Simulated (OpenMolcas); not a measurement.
# C2Cl4F2 (1,1,1,2-Tetrachloro-2,2-difluoroethane): a chain of runs

We compute the energy (singlet C2Cl4F2, HF/ANO-XS-MB), then the vertical excitations (singlet C2Cl4F2, CASSCF(6,6)/ANO-XS-VDZ), then the vertical excitations (singlet C2Cl4F2, CASPT2(6,6)/ANO-XS-VDZ), then the energy (triplet C2Cl4F2, CASPT2(6,6)/ANO-XS-VDZ) of C2Cl4F2. 

Program for the calculation: OpenMolcas 26.06.

## 1. Starting point

C2Cl4F2 has 8 atoms, charge 0, and is taken as a singlet. As SMILES, `FC(F)(Cl)C(Cl)(Cl)Cl`. The shape is that of a GFN2-xTB optimisation.

Bond lengths: F1–C2 1.338 Å, C2–F3 1.338 Å, C2–Cl4 1.776 Å, C2–C5 1.538 Å, C5–Cl6 1.774 Å, C5–Cl7 1.767 Å, C5–Cl8 1.767 Å. Some angles: F1–C2–F3 106.4°, F1–C2–Cl4 109.1°, F1–C2–C5 110.7°, F3–C2–Cl4 109.1°, F3–C2–C5 110.7°, Cl4–C2–C5 110.8°, C2–C5–Cl6 108.8°, C2–C5–Cl7 108.9°, C2–C5–Cl8 108.8°, Cl6–C5–Cl7 110.0°.

## 2. A single-point energy at HF/ANO-XS-MB (DKH2) (run 1)

step1.input

```
* C2Cl4F2 Hartree-Fock
&GATEWAY
COORD
8
angstrom
F        1.746740      -0.357100       0.175480
C        0.617330      -0.072840      -0.483400
F        0.855140       1.047660      -1.175070
Cl       0.259040      -1.390750      -1.618050
C       -0.547410       0.133200       0.499700
Cl      -0.133680       1.457630       1.604950
Cl      -2.002120       0.542140      -0.415890
Cl      -0.795040      -1.359950       1.412270
BASIS = ANO-XS-MB
GROUP = NoSym
&SEWARD
RELATIVISTIC = R02E00
&SCF
PRORBITALS = 1 1
```

Run with:

```
$ export MOLCAS_MEM=1860
$ pymolcas step1.input > step1.log
```

What it wrote, shortened:

```text
--- Start Module: gateway ---
[...]
--- Stop Module: gateway /rc=_RC_ALL_IS_WELL_ ---
--- Start Module: seward ---
[...]
      Basis functions           56
--- Stop Module: seward /rc=_RC_ALL_IS_WELL_ ---
[...]
--- Start Module: scf ---
[...]
       Convergence after  11 Iterations
[...]
::    Total SCF energy                              -2117.7242158710
[...]
      Total spin, S                                     0.0000000000
[...]
      Total electronic charge=   98.000000
      Total            charge=   -0.000000
[...]
      Dipole Moment (debye):
      Origin of the operator (angstrom)=   -0.2138   -0.0615    0.0772
                   X= -1.1491E+00               Y= -5.1057E-01               Z=  2.2605E-01           Total=  1.2776E+00
      Quadrupole Moment (debye*angstrom):
[...]
--- Stop Module: scf /rc=_RC_ALL_IS_WELL_ ---
[...]
```

Wall time 2.5 s (1 thread of Arm Neoverse V2, shared host); peak memory 0.39 GiB.

## 3. The vertical excitations at CASSCF(6,6)/ANO-XS-VDZ (DKH2, RICD fitting, 3 states averaged) (run 2)

step2.input

```
&GATEWAY
COORD
8
angstrom
F        1.746740      -0.357100       0.175480
C        0.617330      -0.072840      -0.483400
F        0.855140       1.047660      -1.175070
Cl       0.259040      -1.390750      -1.618050
C       -0.547410       0.133200       0.499700
Cl      -0.133680       1.457630       1.604950
Cl      -2.002120       0.542140      -0.415890
Cl      -0.795040      -1.359950       1.412270
BASIS = ANO-XS-MB
GROUP = NoSym
&SEWARD
RELATIVISTIC = R02E00
&RASSCF
FILEORB = $CurrDir/step1.ScfOrb
SPIN = 1
NACTEL = 6 0 0
INACTIVE = 46
RAS2 = 6
CIROOT = 3 3 1
ORBLISTING = Nothing
>>> COPY $Project.RunFile RUNFIL1
>>> COPY $Project.RasOrb INPORB
&GATEWAY
COORD
8
angstrom
F        1.746740      -0.357100       0.175480
C        0.617330      -0.072840      -0.483400
F        0.855140       1.047660      -1.175070
Cl       0.259040      -1.390750      -1.618050
C       -0.547410       0.133200       0.499700
Cl      -0.133680       1.457630       1.604950
Cl      -2.002120       0.542140      -0.415890
Cl      -0.795040      -1.359950       1.412270
BASIS = ANO-XS-VDZ
GROUP = NoSym
RICD
&SEWARD
RELATIVISTIC = R02E00
>>> COPY $Project.RunFile RUNFIL2
&EXPBAS
&RASSCF
FILEORB = $Project.ExpOrb
SPIN = 1
NACTEL = 6 0 0
INACTIVE = 46
RAS2 = 6
CIROOT = 3 3 1
ORBLISTING = Nothing
ORBAPPEAR = Compact
```

Run with:

```
$ export MOLCAS_MEM=1860
$ pymolcas step2.input > step2.log
```

What it wrote:

```text
--- Start Module: gateway ---

                                              &GATEWAY

                       available to each process: 1.9 GB of memory, 1 thread

++    Symmetry information:
      ---------------------

                    Character Table for C1

                             E
                    a        1  x, y, xy, Rz, z, xz, Ry, yz, Rx, I
--

++    Basis set information:
      ----------------------

      Basis set label: F.ANO-XS...2S1P.

      Electronic valence basis set:
      ------------------
      Associated Effective Charge   9.000000 au
      Associated Actual Charge      9.000000 au
      Nuclear Model: Finite nucleus - Gaussian distribution
        Gaussian exponent, Xi/bohr**(-2):  5.35469E+08

      Shell  nPrim  nBasis  Cartesian Spherical Contaminant
         s       8       2        X
         p       4       1        X

      Basis set label: C.ANO-XS...2S1P.

      Electronic valence basis set:
      ------------------
      Associated Effective Charge   6.000000 au
      Associated Actual Charge      6.000000 au
      Nuclear Model: Finite nucleus - Gaussian distribution
        Gaussian exponent, Xi/bohr**(-2):  6.80775E+08

      Shell  nPrim  nBasis  Cartesian Spherical Contaminant
         s       8       2        X
         p       4       1        X

      Basis set label: F.ANO-XS...2S1P.

      Electronic valence basis set:
      ------------------
      Associated Effective Charge   9.000000 au
      Associated Actual Charge      9.000000 au
      Nuclear Model: Finite nucleus - Gaussian distribution
        Gaussian exponent, Xi/bohr**(-2):  5.35469E+08

      Shell  nPrim  nBasis  Cartesian Spherical Contaminant
         s       8       2        X
         p       4       1        X

      Basis set label: CL.ANO-XS...3S2P.

      Electronic valence basis set:
      ------------------
      Associated Effective Charge  17.000000 au
      Associated Actual Charge     17.000000 au
      Nuclear Model: Finite nucleus - Gaussian distribution
        Gaussian exponent, Xi/bohr**(-2):  3.84638E+08

      Shell  nPrim  nBasis  Cartesian Spherical Contaminant
         s      11       3        X
         p       7       2        X

      Basis set label: C.ANO-XS...2S1P.

      Electronic valence basis set:
      ------------------
      Associated Effective Charge   6.000000 au
      Associated Actual Charge      6.000000 au
      Nuclear Model: Finite nucleus - Gaussian distribution
        Gaussian exponent, Xi/bohr**(-2):  6.80775E+08

      Shell  nPrim  nBasis  Cartesian Spherical Contaminant
         s       8       2        X
         p       4       1        X

      Basis set label: CL.ANO-XS...3S2P.

      Electronic valence basis set:
      ------------------
      Associated Effective Charge  17.000000 au
      Associated Actual Charge     17.000000 au
      Nuclear Model: Finite nucleus - Gaussian distribution
        Gaussian exponent, Xi/bohr**(-2):  3.84638E+08

      Shell  nPrim  nBasis  Cartesian Spherical Contaminant
         s      11       3        X
         p       7       2        X
--

++    Molecular structure info:
      -------------------------

                    ************************************************
                    **** Cartesian Coordinates / bohr, angstrom ****
                    ************************************************

     Center  Label                x              y              z                     x              y              z
        1      F1               3.300860      -0.674821       0.331609              1.746740      -0.357100       0.175480
        2      C2               1.166585      -0.137648      -0.913494              0.617330      -0.072840      -0.483400
        3      F3               1.615980       1.979790      -2.220560              0.855140       1.047660      -1.175070
[... 4 lines of this table left out ...]
        8      CL8             -1.502408      -2.569933       2.668804             -0.795040      -1.359950       1.412270

                    ***************************************
                    *    InterNuclear Distances / bohr    *
                    ***************************************

               1 F1            2 C2            3 F3            4 CL4           5 C5            6 CL6
    1 F1       0.000000
    2 C2       2.528630        0.000000
    3 F3       4.049611        2.528621        0.000000
    4 CL4      4.817295        3.355362        4.816915        0.000000
    5 C5       4.475355        2.906468        4.475196        5.160596        0.000000
    6 CL6      5.628913        5.094402        5.629466        8.162048        3.352262        0.000000
    7 CL7      7.370490        5.086234        5.667868        6.063076        3.338841        5.481178
    8 CL8      5.667919        5.086491        7.370903        6.063304        3.339848        5.481274

               7 CL7           8 CL8
    7 CL7      0.000000
    8 CL8      5.482537        0.000000

                    *******************************************
                    *    InterNuclear Distances / angstrom    *
                    *******************************************

[... 124 lines left out ...]
      weights                                0.333 0.333 0.333
[... 38 lines left out ...]
      Convergence after 40 iterations
[... 10 lines left out ...]
      printout of CI-coefficients larger than  0.05 for root  1
[... 1 line left out ...]
      conf/sym  111111     Coeff  Weight
[... 8 lines left out ...]
      energy=   -2117.482616
[... 9 lines left out ...]
      printout of CI-coefficients larger than  0.05 for root  3
[... 1 line left out ...]
      conf/sym  111111     Coeff  Weight
[... 11 lines left out ...]
      Natural orbitals and occupation numbers for root  2
[... 6 lines left out ...]
      *                                                    Final results                                                     *
[... 6 lines left out ...]
      RASSCF energy for state  3                  -2117.46964736
[... 12 lines left out ...]
::    RASSCF root number  1 Total energy:  -2117.73718836
[... 1 line left out ...]
::    RASSCF root number  3 Total energy:  -2117.46964736
[... 29 lines left out ...]
      Dipole Moment (debye):
[... 107 lines left out ...]
      Dipole Moment (debye):
[... 105 lines left out ...]
      Dipole Moment (debye):
[... 78 lines left out ...]
      Natural orbitals for root   2 are written to the RASORB.2 file
[... 1 line left out ...]
      Spin density orbitals for root   1 are written to the SPDORB.1 file
[... 1 line left out ...]
      Spin density orbitals for root   3 are written to the SPDORB.3 file
[... 288 lines left out ...]
      weights                                0.333 0.333 0.333
[... 38 lines left out ...]
      Convergence after 29 iterations
[... 10 lines left out ...]
      printout of CI-coefficients larger than  0.05 for root  1
[... 1 line left out ...]
      conf/sym  111111     Coeff  Weight
[... 8 lines left out ...]
      energy=   -2117.846425
[... 9 lines left out ...]
      printout of CI-coefficients larger than  0.05 for root  3
[... 1 line left out ...]
      conf/sym  111111     Coeff  Weight
[... 9 lines left out ...]
      Natural orbitals and occupation numbers for root  2
[... 6 lines left out ...]
      *                                                    Final results                                                     *
[... 6 lines left out ...]
      RASSCF energy for state  3                  -2117.82710036
[... 12 lines left out ...]
::    RASSCF root number  1 Total energy:  -2118.11727579
[... 1 line left out ...]
::    RASSCF root number  3 Total energy:  -2117.82710036
[... 29 lines left out ...]
      Dipole Moment (debye):
[... 105 lines left out ...]
      Dipole Moment (debye):
[... 34 lines left out ...]
      -------------------------------------------------------------------------------------
      Atom A       Atom B       Bond Order
      -------------------------------------------------------------------------------------
      NBO located      0.993 non-bonded electrons on atom F1
      NBO located      1.000 non-bonded electrons on atom F1
      NBO located      1.011 non-bonded electrons on atom F1
      NBO located      0.997 non-bonded electrons on atom C2
      NBO located      0.993 non-bonded electrons on atom F3
      NBO located      1.000 non-bonded electrons on atom F3
      NBO located      1.015 non-bonded electrons on atom F3
      NBO located      0.990 non-bonded electrons on atom CL4
      NBO located      0.997 non-bonded electrons on atom CL4
      NBO located      1.000 non-bonded electrons on atom CL4
      NBO located      1.000 non-bonded electrons on atom CL4
      NBO located      1.000 non-bonded electrons on atom CL4
      NBO located      1.000 non-bonded electrons on atom CL4
      NBO located      0.989 non-bonded electrons on atom C5
      NBO located      0.960 non-bonded electrons on atom CL6
      NBO located      1.013 non-bonded electrons on atom CL6
      NBO located      0.996 non-bonded electrons on atom CL6
      NBO located      1.000 non-bonded electrons on atom CL6
      NBO located      1.000 non-bonded electrons on atom CL6
      NBO located      1.000 non-bonded electrons on atom CL6
      NBO located      1.000 non-bonded electrons on atom CL6
      NBO located      0.987 non-bonded electrons on atom CL7
      NBO located      1.001 non-bonded electrons on atom CL7
      NBO located      0.998 non-bonded electrons on atom CL7
      NBO located      1.000 non-bonded electrons on atom CL7
      NBO located      1.000 non-bonded electrons on atom CL7
      NBO located      0.999 non-bonded electrons on atom CL7
      NBO located      0.910 non-bonded electrons on atom CL8
      NBO located      0.995 non-bonded electrons on atom CL8
      NBO located      0.999 non-bonded electrons on atom CL8
      NBO located      1.000 non-bonded electrons on atom CL8
      NBO located      1.000 non-bonded electrons on atom CL8
      NBO located      1.000 non-bonded electrons on atom CL8
      The remaining   14.332 electrons are to be considered as diffuse
--

--

      Von Neumann Entropy (Root   3) =  1.54916

      Mulliken population analysis for root number:  3
      -----------------------------------------------

++    Molecular charges:
      ------------------

      Mulliken charges per centre
      ---------------------------

                F1      C2      F3      CL4     C5      CL6     CL7     CL8
      Total    9.2943  5.3705  9.2956 16.9413  6.6875 16.8837 16.8038 16.7232

      N-E     -0.2943  0.6295 -0.2956  0.0587 -0.6875  0.1163  0.1962  0.2768

      Total electronic charge=   98.000000

      Total            charge=   -0.000000
--

      Expectation values of various properties for root number:  3
      -----------------------------------------------------------

++    Molecular properties:
      ---------------------

      Charge (e):
                      =   -0.0000
      Dipole Moment (debye):
      Origin of the operator (angstrom)=   -0.2138   -0.0615    0.0772
                   X= -1.5089E+00               Y= -1.4092E+00               Z=  6.5356E-01           Total=  2.1656E+00
      Quadrupole Moment (debye*angstrom):
      Origin of the operator (angstrom)=   -0.2138   -0.0615    0.0772
                  XX= -7.4109E+01              XY=  5.2876E-01              XZ=  7.0172E-01              YY= -7.3333E+01
                  YZ= -1.1533E-02              ZZ= -7.3061E+01
      In traceless form (debye*angstrom)
                  XX= -9.1233E-01              XY=  7.9314E-01              XZ=  1.0526E+00              YY=  2.5232E-01
                  YZ= -1.7300E-02              ZZ=  6.6001E-01
--

      LoProp population analysis for root number:  3
      -----------------------------------------------

++    LoProp analysis:
      ----------------

++    Static properties:
      ------------------

      LoProp Charges per center

                   F1       C2       F3       CL4      C5       CL6      CL7      CL8
      Nuclear      9.0000   6.0000   9.0000  17.0000   6.0000  17.0000  17.0000  17.0000
      Electronic  -9.2967  -5.4150  -9.2984 -17.0362  -6.1973 -17.0320 -16.9284 -16.7961

      Total       -0.2967   0.5850  -0.2984  -0.0362  -0.1973  -0.0320   0.0716   0.2039
--

      Natural Bond Order analysis for root number:  3

++    Natural Bond Order analysis
      ---------------------------
      Based on LoProp computed density
      -------------------------------------------------------------------------------------
      Atom A       Atom B       Bond Order
      -------------------------------------------------------------------------------------
      NBO located      0.994 non-bonded electrons on atom F1
      NBO located      1.000 non-bonded electrons on atom F1
      NBO located      1.012 non-bonded electrons on atom F1
      NBO located      0.997 non-bonded electrons on atom C2
      NBO located      0.992 non-bonded electrons on atom F3
      NBO located      1.000 non-bonded electrons on atom F3
      NBO located      1.014 non-bonded electrons on atom F3
      NBO located      0.990 non-bonded electrons on atom CL4
      NBO located      0.997 non-bonded electrons on atom CL4
      NBO located      1.000 non-bonded electrons on atom CL4
      NBO located      1.000 non-bonded electrons on atom CL4
      NBO located      1.000 non-bonded electrons on atom CL4
      NBO located      1.000 non-bonded electrons on atom CL4
      NBO located      0.992 non-bonded electrons on atom C5
      NBO located      0.968 non-bonded electrons on atom CL6
      NBO located      0.996 non-bonded electrons on atom CL6
      NBO located      1.000 non-bonded electrons on atom CL6
      NBO located      1.000 non-bonded electrons on atom CL6
      NBO located      1.000 non-bonded electrons on atom CL6
      NBO located      1.000 non-bonded electrons on atom CL6
      NBO located      0.993 non-bonded electrons on atom CL7
      NBO located      0.999 non-bonded electrons on atom CL7
      NBO located      1.000 non-bonded electrons on atom CL7
      NBO located      1.000 non-bonded electrons on atom CL7
      NBO located      1.000 non-bonded electrons on atom CL7
      NBO located      0.990 non-bonded electrons on atom CL8
      NBO located      0.999 non-bonded electrons on atom CL8
      NBO located      1.000 non-bonded electrons on atom CL8
      NBO located      1.000 non-bonded electrons on atom CL8
      NBO located      1.000 non-bonded electrons on atom CL8
      The remaining   17.534 electrons are to be considered as diffuse
--

--

      Average orbitals are written to the RASORB file
      Natural orbitals for root   1 are written to the RASORB.1 file
      Natural orbitals for root   2 are written to the RASORB.2 file
      Natural orbitals for root   3 are written to the RASORB.3 file
      Spin density orbitals for root   1 are written to the SPDORB.1 file
      Spin density orbitals for root   2 are written to the SPDORB.2 file
      Spin density orbitals for root   3 are written to the SPDORB.3 file

--- Stop Module: rasscf /rc=_RC_ALL_IS_WELL_ ---
           step2.RasOrb.3 step2.rasscf.h5 step2.SpdOrb.1 step2.SpdOrb.2 step2.SpdOrb.3 xmldump
--- Module rasscf spent 7 seconds ---

.##################.
.# Happy landing! #.
.##################.

    Timing: Wall=13.92 User=12.80 System=1.11
```

It took 14 s on 1 thread of Arm Neoverse V2, shared host; peak memory 0.39 GiB.

The roots found:

```csv
excited state,energy (eV)
1,7.370
2,7.896
```

Run 3 isn't shown in full; the table further down has it.

## 4. The triplet: a single-point energy at CASPT2(6,6)/ANO-XS-VDZ (DKH2, RICD fitting, ipea shift 0.25 Eh, pt2 variant SS) (run 4)

step4.input

```
&GATEWAY
 Coord
 8
 angstrom
 F        1.746740      -0.357100       0.175480
 C        0.617330      -0.072840      -0.483400
 F        0.855140       1.047660      -1.175070
 Cl       0.259040      -1.390750      -1.618050
 C       -0.547410       0.133200       0.499700
 Cl      -0.133680       1.457630       1.604950
 Cl      -2.002120       0.542140      -0.415890
 Cl      -0.795040      -1.359950       1.412270
 Basis=ANO-XS-VDZ
 Group=NoSym
 RICD

&SEWARD
 Relativistic=R02E00

&RASSCF
 FileOrb=$CurrDir/step2.RasOrb
 Spin=3
 Nactel=6 0 0
 Inactive=46
 Ras2=6
 OrbListing=Nothing
 OrbAppear=Compact

&CASPT2
 Imaginary=0.2

&RASSI
 NrOfJobIphs=1 all
 IphNames
 JOBMIX
 EJob
```

Run with:

```
$ export MOLCAS_MEM=1860
$ pymolcas step4.input > step4.log
```

What it wrote, shortened:

```text
--- Start Module: gateway ---
[...]
--- Stop Module: gateway /rc=_RC_ALL_IS_WELL_ ---
[...]
      Basis functions           88
[...]
      Number of active orbitals                  6
[...]
      Spin quantum number                      1.0
[...]
      Active orbitals                            6
[...]
      Number of CSFs                           189
[...]
      Number of root(s) required                 1
[...]
      Convergence after 67 iterations
[...]
      printout of CI-coefficients larger than  0.05 for root  1
      energy=   -2117.888478
      conf/sym  111111     Coeff  Weight
             2  22u0u0  -0.98815 0.97644
            99  02u0u2   0.11153 0.01244
      Natural orbitals and occupation numbers for root  1
      sym 1:   1.967691   1.990437   1.003232   0.005649   0.997531   0.035461
      ************************************************************************************************************************
      *                                                    Final results                                                     *
[...]
::    RASSCF root number  1 Total energy:  -2117.88847841
[...]
      Total electronic charge=   98.000000
      Total            charge=   -0.000000
[...]
      Dipole Moment (debye):
      Origin of the operator (angstrom)=   -0.2138   -0.0615    0.0772
                   X= -2.5334E+00               Y=  2.7784E-02               Z= -8.5466E-01           Total=  2.6739E+00
      Quadrupole Moment (debye*angstrom):
[...]
--- Start Module: caspt2 ---
[...]
      E2 (Variational):          -0.5528046812
      Total energy:           -2118.4412830886
[...]
      Reference weight:           0.84256
[...]
::    CASPT2 Root  1     Total energy:  -2118.44128309
[...]
--- Stop Module: caspt2 /rc=_RC_ALL_IS_WELL_ ---
[...]
--- Start Module: rassi ---
[...]
 ###    WARNING: EJOB used when HEFF is available, possible                  ###
 ###    extra interaction between states is ignored!                         ###
 ###############################################################################
[...]
::    RASSI State    1     Total energy:   -2118.44128308862992
[...]
  SPIN-FREE ENERGIES:
  (Shifted by EMIN (a.u.) =      -2118.4412830886)
 SF State       Relative EMIN(au)   Rel lowest level(eV)    D:o, cm**(-1)
     1             0.0000000000        0.0000000000              0.0000
[...]
--- Stop Module: rassi /rc=_RC_ALL_IS_WELL_ ---
[...]
```

Wall time 15 s (1 thread of Arm Neoverse V2, shared host); peak memory 0.083 GiB.

[end of part 1 of 2]
